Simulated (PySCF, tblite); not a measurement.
# FGeH2O4P, a cluster model of a defect: infrared bands, NMR shifts, electronic excitations and K edges, part 2 of 2

tblite 0.8.0 and PySCF 2.14.0. Atoms count from 0, parts from 1. Earlier steps stand in the parts before.

## Step 6: Core excitations: BHandHLYP/def2-SVPD+aug-pcX-1+pcseg-1

What the job is given:

```
{"job": {"kind": "xas", "xc": "BHandHLYP", "basis": {"default": "aug-pcX-1", "H": "pcseg-1", "Ge": "def2-SVPD", "P": "def2-SVPD"}}, "charge": 0, "multiplicity": 1}
Ge     2.323563    -0.814344     0.637792
F      2.075747     0.895791     1.119896
O      0.836976    -0.937357    -0.339508
P     -0.540625    -0.205451    -0.609286
O     -1.228764    -0.536415    -1.848506
O     -1.366804    -0.584951     0.724359
O     -0.219932     1.346074    -0.488683
H     -2.298385    -0.784856     0.626629
H      0.418223     1.621510     0.177307
```

Method: core-valence-separated TDA BHandHLYP/aug-pcX-1 H:pcseg-1 Ge:def2-SVPD P:def2-SVPD, K edges, non-relativistic, gas phase.

Output:

```text
coarse grid: 44792 points
cycle   1  E = -2819.5596056387  dE =  6.367e-01  |g| = 1.315e+00  |ddm| = 3.820e+00
cycle   2  E = -2819.4171070999  dE =  1.425e-01  |g| = 1.647e+00  |ddm| = 2.449e+00
cycle   3  E = -2819.8570508552  dE = -4.399e-01  |g| = 1.633e-01  |ddm| = 1.335e+00
cycle   4  E = -2819.8607909168  dE = -3.740e-03  |g| = 6.582e-02  |ddm| = 1.536e-01
cycle   5  E = -2819.8614895045  dE = -6.986e-04  |g| = 1.084e-02  |ddm| = 5.352e-02
cycle   6  E = -2819.8615064395  dE = -1.694e-05  |g| = 5.850e-03  |ddm| = 1.226e-02
cycle   7  E = -2819.8615122824  dE = -5.843e-06  |g| = 9.122e-04  |ddm| = 5.224e-03
final grid: 92144 points
cycle   8  E = -2819.8614819788  dE = -1.291e-07  |g| = 9.655e-04  |ddm| = 2.540e-03
cycle   9  E = -2819.8614818862  dE =  9.261e-08  |g| = 1.233e-03  |ddm| = 1.554e-03
cycle  10  E = -2819.8614821269  dE = -2.407e-07  |g| = 1.090e-04  |ddm| = 8.745e-04
cycle  11  E = -2819.8614821290  dE = -2.115e-09  |g| = 2.716e-05  |ddm| = 1.079e-04
cycle  12  E = -2819.8614821292  dE = -2.237e-10  |g| = 1.279e-05  |ddm| = 5.021e-05
converged SCF energy = -2819.8614821292

O K edge
   eV          f      from atoms
  530.176   0.00084   O4
  530.373   0.01398   O2
  531.714   0.01195   O4
  532.103   0.00015   O6
  532.199   0.00148   O5
  532.336   0.00981   O4
  532.816   0.01584   O5
  532.921   0.01294   O4
  533.017   0.00549   O2
  533.237   0.02022   O4
  533.348   0.01148   O6
  533.617   0.01161   O2
  533.744   0.01120   O4
  533.979   0.00143   O4
  534.022   0.01489   O6
  534.315   0.01668   O4
  534.527   0.01097   O5
  534.769   0.01307   O4
  534.784   0.01288   O5
  534.857   0.01994   O2

F K edge
   eV          f      from atoms
  682.211   0.01107   F1
  684.027   0.01702   F1
  685.694   0.00842   F1
  686.463   0.00928   F1
  687.788   0.00169   F1
  688.091   0.00227   F1
  688.439   0.00564   F1
  689.039   0.00712   F1
```

It took 33 s on 1 thread of Intel Xeon Platinum 8175M at 2.50GHz, shared host; peak memory 0.9 GiB.

## Step 7: Nuclear shieldings: LC-wPBE/STO-3G in cyclohexane

The job, as its differences from that of step 6:

```diff
@@ -1,2 +1,2 @@
-{"job": {"kind": "xas", "xc": "BHandHLYP", "basis": {"default": "aug-pcX-1", "H": "pcseg-1", "Ge": "def2-SVPD", "P": "def2-SVPD"}}, "charge": 0, "multiplicity": 1}
+{"job": {"kind": "nmr", "xc": "LC-wPBE", "basis": "STO-3G", "pop": false, "solvent": "cyclohexane"}, "charge": 0, "multiplicity": 1}
 Ge     2.323563    -0.814344     0.637792
```

Method: GIAO LC-wPBE/STO-3G NMR shielding, non-relativistic, IEF-PCM cyclohexane.

Output:

```text
coarse grid: 44792 points
cycle   1  E = -2785.6791842713  dE = -7.483e-01  |g| = 9.244e-01  |ddm| = 4.177e+00
cycle   2  E = -2785.9036855622  dE = -2.245e-01  |g| = 6.135e-01  |ddm| = 2.399e+00
cycle   3  E = -2786.0121431932  dE = -1.085e-01  |g| = 1.573e-01  |ddm| = 1.076e+00
cycle   4  E = -2786.0203635506  dE = -8.220e-03  |g| = 3.648e-02  |ddm| = 2.816e-01
cycle   5  E = -2786.0209293737  dE = -5.658e-04  |g| = 1.590e-02  |ddm| = 7.676e-02
cycle   6  E = -2786.0210494128  dE = -1.200e-04  |g| = 6.544e-03  |ddm| = 3.527e-02
cycle   7  E = -2786.0210840110  dE = -3.460e-05  |g| = 2.536e-03  |ddm| = 1.937e-02
cycle   8  E = -2786.0210928650  dE = -8.854e-06  |g| = 1.721e-03  |ddm| = 7.678e-03
final grid: 92144 points
cycle   9  E = -2786.0212209365  dE = -6.503e-06  |g| = 1.482e-03  |ddm| = 7.175e-03
cycle  10  E = -2786.0212252684  dE = -4.332e-06  |g| = 1.170e-03  |ddm| = 5.739e-03
cycle  11  E = -2786.0212278309  dE = -2.563e-06  |g| = 9.663e-04  |ddm| = 4.224e-03
cycle  12  E = -2786.0212335356  dE = -5.705e-06  |g| = 2.611e-04  |ddm| = 1.816e-02
cycle  13  E = -2786.0212336101  dE = -7.449e-08  |g| = 1.047e-04  |ddm| = 1.341e-03
cycle  14  E = -2786.0212336353  dE = -2.529e-08  |g| = 5.763e-05  |ddm| = 7.393e-04
cycle  15  E = -2786.0212336402  dE = -4.816e-09  |g| = 3.646e-05  |ddm| = 2.253e-04
cycle  16  E = -2786.0212336435  dE = -3.376e-09  |g| = 2.853e-05  |ddm| = 2.025e-04
cycle  17  E = -2786.0212336464  dE = -2.817e-09  |g| = 2.079e-05  |ddm| = 2.024e-04
cycle  18  E = -2786.0212336495  dE = -3.154e-09  |g| = 9.546e-06  |ddm| = 3.560e-04
cycle  19  E = -2786.0212336502  dE = -6.562e-10  |g| = 3.415e-06  |ddm| = 1.950e-04
converged SCF energy = -2786.0212336502

GIAO shielding tensors (ppm)
atom      isotropic    diamagn.    paramagn.     s11        s22        s33       span
  0 Ge    1136.560    2733.070   -1596.510    763.208   1073.039   1573.433    810.225
  1 F      126.634     458.184    -331.551   -264.365    117.274    526.992    791.357
  2 O      235.582     385.699    -150.117     40.530    196.679    469.535    429.005
  3 P      575.297     951.211    -375.914    468.354    510.283    747.254    278.900
  4 O      307.426     387.033     -79.607    154.313    348.729    419.237    264.924
  5 O      356.686     383.949     -27.263    330.751    354.615    384.692     53.941
  6 O      354.829     382.246     -27.416    313.245    341.699    409.544     96.298
  7 H       32.597      31.109       1.488     25.721     26.940     45.130     19.409
  8 H       31.745      30.747       0.998     23.169     29.043     43.021     19.852
```

Run time: 13 s. Hardware: 1 thread of Intel Xeon Platinum 8175M at 2.50GHz, shared host; peak memory 0.42 GiB.

A minimal basis is unusable here, so the run is left out of the summary.

## Step 8: NMR shieldings: B97-2/def2-SVP+6-311+G(2d,p)

The job, as its differences from that of step 7:

```diff
@@ -1,2 +1,2 @@
-{"job": {"kind": "nmr", "xc": "LC-wPBE", "basis": "STO-3G", "pop": false, "solvent": "cyclohexane"}, "charge": 0, "multiplicity": 1}
+{"job": {"kind": "nmr", "xc": "B97-2", "basis": {"default": "6-311+G(2d,p)", "Ge": "def2-SVP"}, "pop": false, "scf": {"guess": "atom"}, "grid": 1}, "charge": 0, "multiplicity": 1}
 Ge     2.323563    -0.814344     0.637792
```

Level: GIAO B97-2/6-311+G(2d,p) Ge:def2-SVP NMR shielding, non-relativistic, gas phase.

Output:

```text
final grid: 44792 points
cycle   1  E = -2820.2031245536  dE =  1.842e+00  |g| = 1.864e+00  |ddm| = 3.340e+00
cycle   2  E = -2817.1195578301  dE =  3.084e+00  |g| = 3.563e+00  |ddm| = 5.101e+00
cycle   3  E = -2820.5381429285  dE = -3.419e+00  |g| = 1.063e+00  |ddm| = 4.719e+00
cycle   4  E = -2820.7765803526  dE = -2.384e-01  |g| = 2.099e-01  |ddm| = 1.125e+00
cycle   5  E = -2820.7875821087  dE = -1.100e-02  |g| = 1.680e-01  |ddm| = 5.999e-01
cycle   6  E = -2820.7923987168  dE = -4.817e-03  |g| = 5.499e-02  |ddm| = 1.693e-01
cycle   7  E = -2820.7928286216  dE = -4.299e-04  |g| = 2.344e-02  |ddm| = 5.196e-02
cycle   8  E = -2820.7929221223  dE = -9.350e-05  |g| = 4.251e-03  |ddm| = 1.855e-02
cycle   9  E = -2820.7929244484  dE = -2.326e-06  |g| = 1.724e-03  |ddm| = 3.949e-03
cycle  10  E = -2820.7929248446  dE = -3.962e-07  |g| = 7.373e-04  |ddm| = 1.639e-03
cycle  11  E = -2820.7929249339  dE = -8.929e-08  |g| = 6.543e-05  |ddm| = 5.686e-04
cycle  12  E = -2820.7929249347  dE = -7.358e-10  |g| = 2.497e-05  |ddm| = 1.215e-04
converged SCF energy = -2820.7929249347

GIAO shielding tensors (ppm)
atom      isotropic    diamagn.    paramagn.     s11        s22        s33       span
  0 Ge    1572.653    2755.523   -1182.870   1209.744   1560.568   1947.648    737.904
  1 F      157.272     472.914    -315.642   -123.961    266.241    329.537    453.498
  2 O       84.918     387.041    -302.123    -96.957    127.342    224.369    321.326
  3 P      330.695     962.999    -632.305    233.194    261.531    497.360    264.166
  4 O      190.812     389.027    -198.215    152.338    179.194    240.903     88.565
  5 O      222.447     388.993    -166.546    176.961    184.379    306.002    129.041
  6 O      212.573     385.604    -173.031    164.765    187.404    285.550    120.786
  7 H       28.514      29.640      -1.126     22.039     23.346     40.158     18.119
  8 H       27.227      31.027      -3.800     18.752     24.802     38.125     19.373
```

Wall time 28 s (1 thread of Intel Xeon Platinum 8175M at 2.50GHz, shared host); peak memory 0.84 GiB.

In short: σ Ge0 1573, F1 157.3, O2 84.9, O4 190.8, H8 27.23, H7 28.51 ppm.

## Step 9: Nuclear shieldings: B3LPY/def2-SVP

The job, as its differences from that of step 8:

```diff
@@ -1,2 +1,2 @@
-{"job": {"kind": "nmr", "xc": "B97-2", "basis": {"default": "6-311+G(2d,p)", "Ge": "def2-SVP"}, "pop": false, "scf": {"guess": "atom"}, "grid": 1}, "charge": 0, "multiplicity": 1}
+{"job": {"kind": "nmr", "xc": "B3LPY", "basis": "def2-SVP", "pop": false, "scf": {"max_cycle": 53}}, "charge": 0, "multiplicity": 1}
 Ge     2.323563    -0.814344     0.637792
```

With the program's defaults for keys left out, this is: B3LPY/def2-SVP.

Output:

```text
KeyError: "LibXCFunctional: name 'B3LPY' not found."
```

Wall time 0.39 s (1 thread of Intel Xeon Platinum 8175M at 2.50GHz, shared host); peak memory 0.45 GiB.

**What went wrong.** No functional is called B3LPY: the name is misspelt. Cure: type the name correctly.

## Step 10: Run by run: NMR shifts

Isotropic shieldings (ppm) of some atoms, chosen among heavy atoms and hydrogens apart, with basis size and wall time:

| run | H8 | H7 | Ge0 | F1 | O2 | O4 | P3 | functions | time |
| --- | --- | --- | --- | --- | --- | --- | --- | --- | --- |
| PBE0/pcSseg-1 | 26.86 | 27.87 | 1406 | 142.0 | 79.5 | 182.9 | 340.7 | 160 | 32 s |
| B97-2/def2-SVP+6-311+G(2d,p) | 27.23 | 28.51 | 1573 | 157.3 | 84.9 | 190.8 | 330.7 | 214 | 28 s |

## Step 11: What came out

This closing draws on all 2 parts.

| quantity | value |
| --- | --- |
| strongest single infrared mode (GFN1-xTB) | 857 cm⁻¹ |
| shieldings of H, Ge, F, O (PBE0/pcSseg-1) | H8 26.9, H7 27.9, Ge0 1406.2, F1 142.0, O2 79.5, O4 182.9, O6 217.4, O5 222.5 ppm and more |
| lowest singlet (wB97X-D/def2-SVPD) | 5.40 eV (229 nm), f = 0.060 |
| lowest triplet | 4.01 eV |
| vertical ionisation energy (ΔSCF) | 11.00 eV |
| vertical electron affinity (ΔSCF) | 1.10 eV |
| O K edge | first line 530.18 eV, strongest 533.24 eV (f = 0.020) |
| F K edge | first line 682.21 eV, strongest 684.03 eV (f = 0.017) |
| range of the shielding of Ge0 | 1406 to 1573 ppm |
| runs | 8, of which 1 failed and 1 ended on unsound input |

What this shows: No mode is imaginary at GFN1-xTB; the softest lies at 44 cm⁻¹. At PBE0/pcSseg-1: Shielding is most anisotropic at Ge0 (span 803 ppm, paramagnetic term -1347 ppm). The lowest singlet, at 5.40 eV, is HOMO−1→LUMO 0.43, HOMO→LUMO 0.30 and is bright. The lowest triplet lies 1.39 eV below the lowest singlet (triplets in Tamm-Dancoff, singlets in full TDDFT). ΔSCF puts the ionisation energy at 11.00 eV, 0.47 eV above −ε(HOMO). At the O edge the strongest single line lifts a 1s electron of O4 into several orbitals, led by LUMO+5 (weight 0.34), 3.1 eV above the first line. At the F edge the strongest single line lifts a 1s electron of F1 into LUMO+1 (weight 0.71), 1.8 eV above the first line. Absolute edge energies from this method are off by several eV; spacings are better. In ppm, Ge0 moves most: its shielding spreads over 166 ppm, from 1406 (PBE0/pcSseg-1) to 1573 (B97-2/def2-SVP+6-311+G(2d,p)). Spin-orbit coupling is left out, which matters for shieldings and couplings at and beside the heavy atoms.
